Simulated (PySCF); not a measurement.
# C4H5B: core binding energies at several levels of theory

How much do the core binding energies of C4H5B (`C#CBC=C`) depend on the level of theory, and what does each level cost?

Computed with PySCF 2.14.0, with density-fitted response routines of our own, on a single molecule in the gas phase. Atoms are numbered from 0 throughout.

## Step 1: The molecule as given

10 atoms, charge 0, multiplicity 1; geometry from: GFN2-xTB. The atoms were then displaced at random by about 0.01 Å, so the start is not that level's minimum.

Bonds of the start (Å): C0–C1 1.24, C1–B2 1.52, B2–C3 1.50, C3–C4 1.35, C0–H5 1.01, B2–H6 1.18, C3–H7 1.10, C4–H8 1.08, C4–H9 1.08.

## Step 2: Relaxing the molecule at PBE0-D3(BJ)/def2-SVP

Job settings and geometry (Å):

```
{"job": {"xc": "PBE0", "basis": "def2-SVP", "d3": "d3bj", "grid": 1, "shake": 0.01, "kind": "geom"}, "charge": 0, "multiplicity": 1}
C      2.334580    -0.693830     0.526680
C      1.428060     0.096960     0.224550
B      0.322080     1.066030    -0.152130
C     -1.084110     0.568980    -0.297440
C     -1.491420    -0.710500    -0.142570
H      3.081080    -1.331610     0.779010
H      0.622490     2.194930    -0.313220
H     -1.878680     1.287640    -0.550700
H     -0.769730    -1.462000     0.135030
H     -2.513930    -1.037540    -0.230290
```

On the command line:

```console
OMP_NUM_THREADS=1 python probes_run.py task.json out
```

This one command runs all jobs of the session in turn.

What it wrote:

```text
step   0  E = -179.82272978  max force = 0.070919
step   1  E = -179.82844657  max force = 0.012063
step   2  E = -179.82887436  max force = 0.007759
step   3  E = -179.82934884  max force = 0.006790
step   4  E = -179.82955239  max force = 0.003132
step   5  E = -179.82959036  max force = 0.002006
step   6  E = -179.82963056  max force = 0.000324
step   7  E = -179.82963173  max force = 0.000115
optimisation converged
```

Wall time 22 s (1 thread of Arm Neoverse V1, shared host); peak memory 0.37 GiB.

The steps of the relaxation:

```tsv
step	energy from step 0 (eV)	largest force component (eV/Å)
0	0.0000	3.6468
1	-0.1556	0.6203
2	-0.1672	0.3990
3	-0.1801	0.3492
4	-0.1857	0.1611
5	-0.1867	0.1032
6	-0.1878	0.0167
7	-0.1878	0.0059
```

Distances of close pairs at the start and the end, largest changes first:

```tsv
bond	before (Å)	after (Å)	change (Å)
C0–H5	1.014	1.075	+0.062
B2–C3	1.499	1.548	+0.049
B2–H6	1.179	1.210	+0.031
C0–C1	1.240	1.220	-0.020
C4–H9	1.077	1.096	+0.019
C4–H8	1.078	1.096	+0.018
C3–C4	1.352	1.346	-0.006
C1–B2	1.518	1.522	+0.005
```

The end geometry stands in the next job.

```tsv
at the end point	value
point group (found at 0.08 Å tolerance)	Cs
rotational constants (GHz, main isotopes)	12.816, 3.191, 2.555
dipole moment (D)	1.34
```

## Step 3: Core-electron binding energies: SCAN, X2C

Job settings and geometry (Å):

```
{"job": {"kind": "xps"}, "charge": 0, "multiplicity": 1}
C      2.365470    -0.611333     0.525928
C      1.442234     0.126936     0.223725
B      0.300279     1.060391    -0.153892
C     -1.150448     0.542887    -0.303967
C     -1.478728    -0.749065    -0.119695
H      3.184514    -1.255099     0.792846
H      0.560606     2.228445    -0.335028
H     -1.950928     1.242606    -0.572383
H     -0.717093    -1.489717     0.149892
H     -2.504862    -1.118066    -0.228091
```

Method: delta-SCF UKS SCAN, pcX-2 on the ionised atom, pcseg-1 elsewhere, spin-free X2C.

What it wrote:

```text
ground state, core basis on atom 0 (C), 126 functions
  cycle   1  E = -180.07685687  |g| = 4.70e-01
  cycle   2  E = -180.00219233  |g| = 6.74e-01
  cycle   3  E = -180.11378750  |g| = 3.05e-01
  cycle   4  E = -180.13951830  |g| = 3.64e-02
  cycle   5  E = -180.13979035  |g| = 2.03e-02
  cycle   6  E = -180.13988382  |g| = 8.95e-03
  cycle   7  E = -180.13990869  |g| = 2.14e-03
  cycle   8  E = -180.13991002  |g| = 3.93e-04
  E(ground) = -180.14743735 Eh
hole in C 1s of atom 0
  cycle   1  E = -168.88153011  |g| = 1.50e+00
  cycle   2  E = -166.34974822  |g| = 2.38e+00
  cycle   3  E = -169.14224454  |g| = 6.92e-01
  cycle   4  E = -169.34620417  |g| = 4.37e-01
  cycle   5  E = -169.41322621  |g| = 2.97e-01
  cycle   6  E = -169.45941341  |g| = 9.38e-02
  cycle   7  E = -169.46436581  |g| = 3.09e-02
  cycle   8  E = -169.46497889  |g| = 1.72e-02
  cycle   9  E = -169.46525279  |g| = 9.40e-03
  cycle  10  E = -169.46545340  |g| = 5.22e-03
  cycle  11  E = -169.46552686  |g| = 2.54e-03
  cycle  12  E = -169.46554051  |g| = 9.34e-04
  cycle  13  E = -169.46554242  |g| = 4.41e-04
  E(ion) = -169.47221127 Eh   <S^2> = 0.8633   hole on atom = 1.000   binding energy = 290.488 eV
ground state, core basis on atom 1 (C), 126 functions
  cycle   1  E = -180.13957143  |g| = 6.54e-02
  cycle   2  E = -180.13728182  |g| = 9.82e-02
  cycle   3  E = -180.13920648  |g| = 4.89e-02
  cycle   4  E = -180.13985425  |g| = 9.58e-03
  cycle   5  E = -180.13988162  |g| = 2.48e-03
  cycle   6  E = -180.13988466  |g| = 3.69e-04
  E(ground) = -180.14770460 Eh
hole in C 1s of atom 1
  cycle   1  E = -168.90048784  |g| = 1.50e+00
  cycle   2  E = -167.50685275  |g| = 2.07e+00
  cycle   3  E = -169.28790688  |g| = 5.66e-01
  cycle   4  E = -169.40475221  |g| = 3.12e-01
  cycle   5  E = -169.45294094  |g| = 1.54e-01
  cycle   6  E = -169.46702092  |g| = 6.47e-02
  cycle   7  E = -169.46944327  |g| = 1.59e-02
  cycle   8  E = -169.46978515  |g| = 1.41e-02
  cycle   9  E = -169.46998879  |g| = 1.07e-02
  cycle  10  E = -169.47021361  |g| = 4.74e-03
  cycle  11  E = -169.47028719  |g| = 2.49e-03
  cycle  12  E = -169.47029542  |g| = 8.83e-04
  cycle  13  E = -169.47029642  |g| = 4.57e-04
  E(ion) = -169.47679834 Eh   <S^2> = 0.8725   hole on atom = 1.000   binding energy = 290.370 eV
ground state, core basis on atom 2 (B), 126 functions
  cycle   1  E = -180.12804383  |g| = 5.27e-02
  cycle   2  E = -180.12639673  |g| = 8.11e-02
  cycle   3  E = -180.12785222  |g| = 4.01e-02
  cycle   4  E = -180.12829256  |g| = 8.33e-03
  cycle   5  E = -180.12831168  |g| = 2.37e-03
  cycle   6  E = -180.12831469  |g| = 5.64e-04
  cycle   7  E = -180.12831356  |g| = 1.32e-04
  E(ground) = -180.13665757 Eh
hole in B 1s of atom 2
  cycle   1  E = -172.51150244  |g| = 1.17e+00
  cycle   2  E = -171.22102636  |g| = 1.82e+00
  cycle   3  E = -172.67380493  |g| = 6.45e-01
  cycle   4  E = -172.82439100  |g| = 4.23e-01
  cycle   5  E = -172.90312321  |g| = 2.13e-01
  cycle   6  E = -172.92497088  |g| = 1.05e-01
  cycle   7  E = -172.93314141  |g| = 3.14e-02
  cycle   8  E = -172.93405140  |g| = 1.16e-02
  cycle   9  E = -172.93423251  |g| = 9.49e-03
  cycle  10  E = -172.93432151  |g| = 6.43e-03
  cycle  11  E = -172.93441429  |g| = 3.55e-03
  cycle  12  E = -172.93444737  |g| = 1.42e-03
  cycle  13  E = -172.93444830  |g| = 4.82e-04
  E(ion) = -172.94334044 Eh   <S^2> = 0.8719   hole on atom = 1.000   binding energy = 195.740 eV
ground state, core basis on atom 3 (C), 126 functions
  cycle   1  E = -180.13722044  |g| = 5.83e-02
  cycle   2  E = -180.13676446  |g| = 4.38e-02
  cycle   3  E = -180.13658432  |g| = 5.01e-02
  cycle   4  E = -180.13729631  |g| = 1.18e-02
  cycle   5  E = -180.13733425  |g| = 1.75e-03
  cycle   6  E = -180.13733299  |g| = 3.36e-04
  E(ground) = -180.14418478 Eh
hole in C 1s of atom 3
  cycle   1  E = -168.89530763  |g| = 1.51e+00
  cycle   2  E = -166.46144552  |g| = 2.22e+00
  cycle   3  E = -168.75632176  |g| = 1.03e+00
  cycle   4  E = -169.43387097  |g| = 2.75e-01
  cycle   5  E = -169.35408614  |g| = 4.53e-01
  cycle   6  E = -169.46596866  |g| = 9.16e-02
  cycle   7  E = -169.47066059  |g| = 2.68e-02
  cycle   8  E = -169.47107347  |g| = 9.14e-03
  cycle   9  E = -169.47113343  |g| = 4.52e-03
  cycle  10  E = -169.47116372  |g| = 2.22e-03
  cycle  11  E = -169.47118107  |g| = 1.35e-03
  cycle  12  E = -169.47118782  |g| = 6.74e-04
  cycle  13  E = -169.47118897  |g| = 4.16e-04
  E(ion) = -169.47671794 Eh   <S^2> = 0.7980   hole on atom = 1.000   binding energy = 290.277 eV
ground state, core basis on atom 4 (C), 126 functions
  cycle   1  E = -180.13718046  |g| = 6.07e-02
  cycle   2  E = -180.13640004  |g| = 5.96e-02
  cycle   3  E = -180.13685235  |g| = 4.24e-02
  cycle   4  E = -180.13734164  |g| = 1.14e-02
  cycle   5  E = -180.13737885  |g| = 2.62e-03
  cycle   6  E = -180.13738017  |g| = 4.54e-04
  E(ground) = -180.14394298 Eh
hole in C 1s of atom 4
  cycle   1  E = -168.86580569  |g| = 1.50e+00
  cycle   2  E = -167.04171946  |g| = 2.10e+00
  cycle   3  E = -169.05680037  |g| = 7.73e-01
  cycle   4  E = -169.29942246  |g| = 5.12e-01
  cycle   5  E = -169.37609483  |g| = 3.56e-01
  cycle   6  E = -169.44485069  |g| = 1.28e-01
  cycle   7  E = -169.45285098  |g| = 2.24e-02
  cycle   8  E = -169.45319658  |g| = 6.59e-03
  cycle   9  E = -169.45324086  |g| = 4.33e-03
  cycle  10  E = -169.45326248  |g| = 2.72e-03
  cycle  11  E = -169.45327767  |g| = 1.59e-03
  cycle  12  E = -169.45328740  |g| = 9.18e-04
  cycle  13  E = -169.45328921  |g| = 4.17e-04
  E(ion) = -169.45908131 Eh   <S^2> = 0.8145   hole on atom = 1.000   binding energy = 290.750 eV
```

Wall time 25 s (1 thread of Arm Neoverse V1, shared host); peak memory 0.43 GiB.

The holes in one table. −ε is the ground-state orbital energy:

```tsv
hole	stands for	environment	ΔSCF (eV)	−ε (eV)	⟨S²⟩
C1s on C0	C0	terminal alkyne carbon	290.49 (doubtful)	274.0	0.863
C1s on C1	C1	alkyne carbon	290.37 (doubtful)	273.5	0.873
B1s on B2	B2	boron bonded to 2 C, H	195.74 (doubtful)	180.3	0.872
C1s on C3	C3	alkene CH	290.28	273.6	0.798
C1s on C4	C4	terminal =CH2 carbon	290.75	274.4	0.815
```

Doubtful: the ion did not converge, its hole moved, or its ⟨S²⟩ is well above 0.75.

## Step 4: X-ray photoelectron lines: B3LYP, X2C

Same as in step 3 but for these lines:

```diff
@@ -1,2 +1,2 @@
-{"job": {"kind": "xps"}, "charge": 0, "multiplicity": 1}
+{"job": {"kind": "xps", "xc": "B3LYP"}, "charge": 0, "multiplicity": 1}
 C      2.365470    -0.611333     0.525928
```

Level: delta-SCF UKS B3LYP, pcX-2 on the ionised atom, pcseg-1 elsewhere, spin-free X2C.

What it wrote:

```text
ground state, core basis on atom 0 (C), 126 functions
  cycle   1  E = -180.21708320  |g| = 3.84e-01
  cycle   2  E = -180.19199538  |g| = 4.83e-01
  cycle   3  E = -180.25080186  |g| = 1.79e-01
  cycle   4  E = -180.25886012  |g| = 3.29e-02
  cycle   5  E = -180.25909067  |g| = 1.59e-02
  cycle   6  E = -180.25915436  |g| = 4.33e-03
  cycle   7  E = -180.25916052  |g| = 6.52e-04
  cycle   8  E = -180.25915973  |g| = 1.13e-04
  E(ground) = -180.25919697 Eh
hole in C 1s of atom 0
  cycle   1  E = -169.00407478  |g| = 1.51e+00
  cycle   2  E = -167.20909772  |g| = 2.21e+00
  cycle   3  E = -169.38961075  |g| = 5.39e-01
  cycle   4  E = -169.51072820  |g| = 3.23e-01
  cycle   5  E = -169.56234108  |g| = 1.63e-01
  cycle   6  E = -169.57520724  |g| = 4.78e-02
  cycle   7  E = -169.57645038  |g| = 1.28e-02
  cycle   8  E = -169.57656369  |g| = 6.08e-03
  cycle   9  E = -169.57660018  |g| = 3.63e-03
  cycle  10  E = -169.57662362  |g| = 1.83e-03
  cycle  11  E = -169.57663592  |g| = 4.67e-04
  E(ion) = -169.57667741 Eh   <S^2> = 0.7873   hole on atom = 1.000   binding energy = 290.686 eV
ground state, core basis on atom 1 (C), 126 functions
  cycle   1  E = -180.25894875  |g| = 4.46e-02
  cycle   2  E = -180.25857387  |g| = 4.26e-02
  cycle   3  E = -180.25872325  |g| = 3.48e-02
  cycle   4  E = -180.25903429  |g| = 4.25e-03
  cycle   5  E = -180.25903994  |g| = 4.63e-04
  E(ground) = -180.25916097 Eh
hole in C 1s of atom 1
  cycle   1  E = -169.02353098  |g| = 1.51e+00
  cycle   2  E = -168.10346834  |g| = 1.94e+00
  cycle   3  E = -169.37616975  |g| = 6.69e-01
  cycle   4  E = -169.52913370  |g| = 3.07e-01
  cycle   5  E = -169.57740978  |g| = 8.49e-02
  cycle   6  E = -169.58161591  |g| = 2.32e-02
  cycle   7  E = -169.58195965  |g| = 6.36e-03
  cycle   8  E = -169.58202963  |g| = 4.53e-03
  cycle   9  E = -169.58207018  |g| = 3.44e-03
  cycle  10  E = -169.58209892  |g| = 1.23e-03
  cycle  11  E = -169.58210211  |g| = 3.02e-04
  E(ion) = -169.58222446 Eh   <S^2> = 0.7869   hole on atom = 1.000   binding energy = 290.534 eV
ground state, core basis on atom 2 (B), 126 functions
  cycle   1  E = -180.24953456  |g| = 3.29e-02
  cycle   2  E = -180.24952867  |g| = 1.27e-02
  cycle   3  E = -180.24950905  |g| = 1.55e-02
  cycle   4  E = -180.24956366  |g| = 4.90e-03
  cycle   5  E = -180.24956981  |g| = 8.76e-04
  cycle   6  E = -180.24956983  |g| = 1.64e-04
  E(ground) = -180.24962558 Eh
hole in B 1s of atom 2
  cycle   1  E = -172.61779157  |g| = 1.17e+00
  cycle   2  E = -171.58554577  |g| = 1.70e+00
  cycle   3  E = -172.87212034  |g| = 5.38e-01
  cycle   4  E = -172.98547652  |g| = 3.23e-01
  cycle   5  E = -173.03485900  |g| = 1.25e-01
  cycle   6  E = -173.04264050  |g| = 3.76e-02
  cycle   7  E = -173.04341288  |g| = 1.58e-02
  cycle   8  E = -173.04361296  |g| = 3.34e-03
  cycle   9  E = -173.04364333  |g| = 2.28e-03
  cycle  10  E = -173.04365805  |g| = 1.46e-03
  cycle  11  E = -173.04366688  |g| = 4.78e-04
  E(ion) = -173.04371305 Eh   <S^2> = 0.7832   hole on atom = 1.000   binding energy = 196.083 eV
ground state, core basis on atom 3 (C), 126 functions
  cycle   1  E = -180.25655810  |g| = 4.23e-02
  cycle   2  E = -180.25648793  |g| = 2.14e-02
  cycle   3  E = -180.25644034  |g| = 2.49e-02
  cycle   4  E = -180.25659742  |g| = 6.50e-03
  cycle   5  E = -180.25660754  |g| = 1.13e-03
  cycle   6  E = -180.25660853  |g| = 1.51e-04
  E(ground) = -180.25657418 Eh
hole in C 1s of atom 3
  cycle   1  E = -169.01857042  |g| = 1.51e+00
  cycle   2  E = -166.80222178  |g| = 2.16e+00
  cycle   3  E = -169.13916510  |g| = 8.15e-01
  cycle   4  E = -169.54996983  |g| = 2.74e-01
  cycle   5  E = -169.54028978  |g| = 2.90e-01
  cycle   6  E = -169.58164704  |g| = 8.67e-02
  cycle   7  E = -169.58553566  |g| = 1.37e-02
  cycle   8  E = -169.58565389  |g| = 4.13e-03
  cycle   9  E = -169.58567612  |g| = 1.90e-03
  cycle  10  E = -169.58568633  |g| = 1.12e-03
  cycle  11  E = -169.58569038  |g| = 3.61e-04
  E(ion) = -169.58565813 Eh   <S^2> = 0.7721   hole on atom = 1.000   binding energy = 290.370 eV
ground state, core basis on atom 4 (C), 126 functions
  cycle   1  E = -180.25675426  |g| = 4.36e-02
  cycle   2  E = -180.25658519  |g| = 3.02e-02
  cycle   3  E = -180.25664876  |g| = 2.56e-02
  cycle   4  E = -180.25682485  |g| = 2.18e-03
  cycle   5  E = -180.25682648  |g| = 8.78e-04
  cycle   6  E = -180.25682559  |g| = 1.63e-04
  E(ground) = -180.25671997 Eh
hole in C 1s of atom 4
  cycle   1  E = -168.98947147  |g| = 1.51e+00
  cycle   2  E = -167.25758667  |g| = 2.07e+00
  cycle   3  E = -169.25774622  |g| = 6.87e-01
  cycle   4  E = -169.47670462  |g| = 4.10e-01
  cycle   5  E = -169.53111611  |g| = 2.51e-01
  cycle   6  E = -169.56237669  |g| = 9.25e-02
  cycle   7  E = -169.56643474  |g| = 1.21e-02
  cycle   8  E = -169.56654986  |g| = 4.69e-03
  cycle   9  E = -169.56657638  |g| = 3.00e-03
  cycle  10  E = -169.56659001  |g| = 1.34e-03
  cycle  11  E = -169.56659689  |g| = 6.67e-04
  cycle  12  E = -169.56659811  |g| = 1.53e-04
  E(ion) = -169.56649407 Eh   <S^2> = 0.7806   hole on atom = 1.000   binding energy = 290.896 eV
```

Wall time 24 s (1 thread of Arm Neoverse V1, shared host); peak memory 0.45 GiB.

Binding energies by hole, beside the orbital energy of the ground state; the difference holds orbital relaxation and, for a density functional, its self-interaction error:

```tsv
hole	stands for	environment	ΔSCF (eV)	−ε (eV)	⟨S²⟩
C1s on C0	C0	terminal alkyne carbon	290.69	277.3	0.787
C1s on C1	C1	alkyne carbon	290.53	276.8	0.787
B1s on B2	B2	boron bonded to 2 C, H	196.08	184.0	0.783
C1s on C3	C3	alkene CH	290.37	276.9	0.772
C1s on C4	C4	terminal =CH2 carbon	290.90	277.7	0.781
```

## Step 5: Core holes by ΔSCF: PBE0, X2C

Same as in step 4 but for these lines:

```diff
@@ -1,2 +1,2 @@
-{"job": {"kind": "xps", "xc": "B3LYP"}, "charge": 0, "multiplicity": 1}
+{"job": {"kind": "xps", "xc": "PBE0"}, "charge": 0, "multiplicity": 1}
 C      2.365470    -0.611333     0.525928
```

With the program's defaults for keys left out, this is: delta-SCF UKS PBE0, pcX-2 on the ionised atom, pcseg-1 elsewhere, spin-free X2C.

What it wrote:

```text
ground state, core basis on atom 0 (C), 126 functions
  cycle   1  E = -179.97372800  |g| = 3.50e-01
  cycle   2  E = -179.95930114  |g| = 4.16e-01
  cycle   3  E = -180.00197541  |g| = 1.56e-01
  cycle   4  E = -180.00807750  |g| = 3.08e-02
  cycle   5  E = -180.00828868  |g| = 1.34e-02
  cycle   6  E = -180.00833304  |g| = 3.43e-03
  cycle   7  E = -180.00833623  |g| = 5.35e-04
  cycle   8  E = -180.00833625  |g| = 9.28e-05
  E(ground) = -180.00841829 Eh
hole in C 1s of atom 0
  cycle   1  E = -168.77264803  |g| = 1.51e+00
  cycle   2  E = -167.33867225  |g| = 2.05e+00
  cycle   3  E = -169.18058536  |g| = 5.13e-01
  cycle   4  E = -169.30526105  |g| = 2.51e-01
  cycle   5  E = -169.33895076  |g| = 1.11e-01
  cycle   6  E = -169.34473940  |g| = 3.71e-02
  cycle   7  E = -169.34555998  |g| = 1.18e-02
  cycle   8  E = -169.34571127  |g| = 5.43e-03
  cycle   9  E = -169.34578349  |g| = 4.40e-03
  cycle  10  E = -169.34582895  |g| = 2.56e-03
  cycle  11  E = -169.34584508  |g| = 5.72e-04
  cycle  12  E = -169.34584532  |g| = 2.01e-04
  E(ion) = -169.34592393 Eh   <S^2> = 0.8080   hole on atom = 1.000   binding energy = 290.141 eV
ground state, core basis on atom 1 (C), 126 functions
  cycle   1  E = -180.00848466  |g| = 6.07e-02
  cycle   2  E = -180.00805136  |g| = 4.57e-02
  cycle   3  E = -180.00801019  |g| = 4.71e-02
  cycle   4  E = -180.00859086  |g| = 1.98e-03
  cycle   5  E = -180.00859161  |g| = 3.59e-04
  E(ground) = -180.00874089 Eh
hole in C 1s of atom 1
  cycle   1  E = -168.79149187  |g| = 1.51e+00
  cycle   2  E = -168.04837121  |g| = 1.82e+00
  cycle   3  E = -169.15042986  |g| = 6.62e-01
  cycle   4  E = -169.31195977  |g| = 2.62e-01
  cycle   5  E = -169.34776380  |g| = 6.43e-02
  cycle   6  E = -169.35019343  |g| = 2.01e-02
  cycle   7  E = -169.35050719  |g| = 7.85e-03
  cycle   8  E = -169.35062892  |g| = 6.01e-03
  cycle   9  E = -169.35073198  |g| = 3.73e-03
  cycle  10  E = -169.35078909  |g| = 1.16e-03
  cycle  11  E = -169.35079199  |g| = 3.71e-04
  E(ion) = -169.35093445 Eh   <S^2> = 0.8090   hole on atom = 1.000   binding energy = 290.014 eV
ground state, core basis on atom 2 (B), 126 functions
  cycle   1  E = -179.99846587  |g| = 4.61e-02
  cycle   2  E = -179.99845291  |g| = 1.58e-02
  cycle   3  E = -179.99842112  |g| = 1.94e-02
  cycle   4  E = -179.99850885  |g| = 5.60e-03
  cycle   5  E = -179.99851785  |g| = 7.36e-04
  cycle   6  E = -179.99851712  |g| = 1.16e-04
  E(ground) = -179.99857530 Eh
hole in B 1s of atom 2
  cycle   1  E = -172.39090566  |g| = 1.17e+00
  cycle   2  E = -171.51430215  |g| = 1.60e+00
  cycle   3  E = -172.65749470  |g| = 5.17e-01
  cycle   4  E = -172.77176429  |g| = 2.82e-01
  cycle   5  E = -172.80935840  |g| = 1.05e-01
  cycle   6  E = -172.81482770  |g| = 3.01e-02
  cycle   7  E = -172.81535590  |g| = 1.32e-02
  cycle   8  E = -172.81552626  |g| = 4.37e-03
  cycle   9  E = -172.81561009  |g| = 2.98e-03
  cycle  10  E = -172.81565104  |g| = 1.93e-03
  cycle  11  E = -172.81566919  |g| = 8.30e-04
  cycle  12  E = -172.81567184  |g| = 4.56e-04
  E(ion) = -172.81572361 Eh   <S^2> = 0.8145   hole on atom = 1.000   binding energy = 195.455 eV
ground state, core basis on atom 3 (C), 126 functions
  cycle   1  E = -180.00601789  |g| = 5.79e-02
  cycle   2  E = -180.00599962  |g| = 1.49e-02
  cycle   3  E = -180.00596096  |g| = 1.92e-02
  cycle   4  E = -180.00605120  |g| = 4.01e-03
  cycle   5  E = -180.00605556  |g| = 6.51e-04
  cycle   6  E = -180.00605601  |g| = 1.22e-04
  E(ground) = -180.00606651 Eh
hole in C 1s of atom 3
  cycle   1  E = -168.78748644  |g| = 1.51e+00
  cycle   2  E = -168.23326913  |g| = 1.72e+00
  cycle   3  E = -169.25547660  |g| = 4.45e-01
  cycle   4  E = -169.29740093  |g| = 3.18e-01
  cycle   5  E = -169.34918908  |g| = 1.01e-01
  cycle   6  E = -169.35420026  |g| = 1.92e-02
  cycle   7  E = -169.35444478  |g| = 4.52e-03
  cycle   8  E = -169.35449384  |g| = 3.06e-03
  cycle   9  E = -169.35452019  |g| = 1.85e-03
  cycle  10  E = -169.35453452  |g| = 7.22e-04
  cycle  11  E = -169.35453546  |g| = 2.42e-04
  E(ion) = -169.35453970 Eh   <S^2> = 0.7833   hole on atom = 1.000   binding energy = 289.843 eV
ground state, core basis on atom 4 (C), 126 functions
  cycle   1  E = -180.00586072  |g| = 5.94e-02
  cycle   2  E = -180.00571265  |g| = 2.93e-02
  cycle   3  E = -180.00566213  |g| = 3.21e-02
  cycle   4  E = -180.00593430  |g| = 2.24e-03
  cycle   5  E = -180.00593652  |g| = 4.76e-04
  E(ground) = -180.00587577 Eh
hole in C 1s of atom 4
  cycle   1  E = -168.75872576  |g| = 1.51e+00
  cycle   2  E = -167.66217787  |g| = 1.93e+00
  cycle   3  E = -169.18893209  |g| = 4.74e-01
  cycle   4  E = -169.24336548  |g| = 3.76e-01
  cycle   5  E = -169.32083232  |g| = 1.61e-01
  cycle   6  E = -169.33402752  |g| = 5.66e-02
  cycle   7  E = -169.33565700  |g| = 9.54e-03
  cycle   8  E = -169.33576236  |g| = 4.92e-03
  cycle   9  E = -169.33580952  |g| = 3.18e-03
  cycle  10  E = -169.33584976  |g| = 1.62e-03
  cycle  11  E = -169.33586070  |g| = 5.59e-04
  cycle  12  E = -169.33586168  |g| = 1.26e-04
  E(ion) = -169.33579444 Eh   <S^2> = 0.7972   hole on atom = 1.000   binding energy = 290.348 eV
```

It took 23 s on 1 thread of Arm Neoverse V1, shared host; peak memory 0.46 GiB.

The holes in one table. −ε is the ground-state orbital energy:

```tsv
hole	stands for	environment	ΔSCF (eV)	−ε (eV)	⟨S²⟩
C1s on C0	C0	terminal alkyne carbon	290.14	278.8	0.808
C1s on C1	C1	alkyne carbon	290.01	278.2	0.809
B1s on B2	B2	boron bonded to 2 C, H	195.46	184.9	0.815
C1s on C3	C3	alkene CH	289.84	278.3	0.783
C1s on C4	C4	terminal =CH2 carbon	290.35	279.1	0.797
```

[end of part 1 of 3]
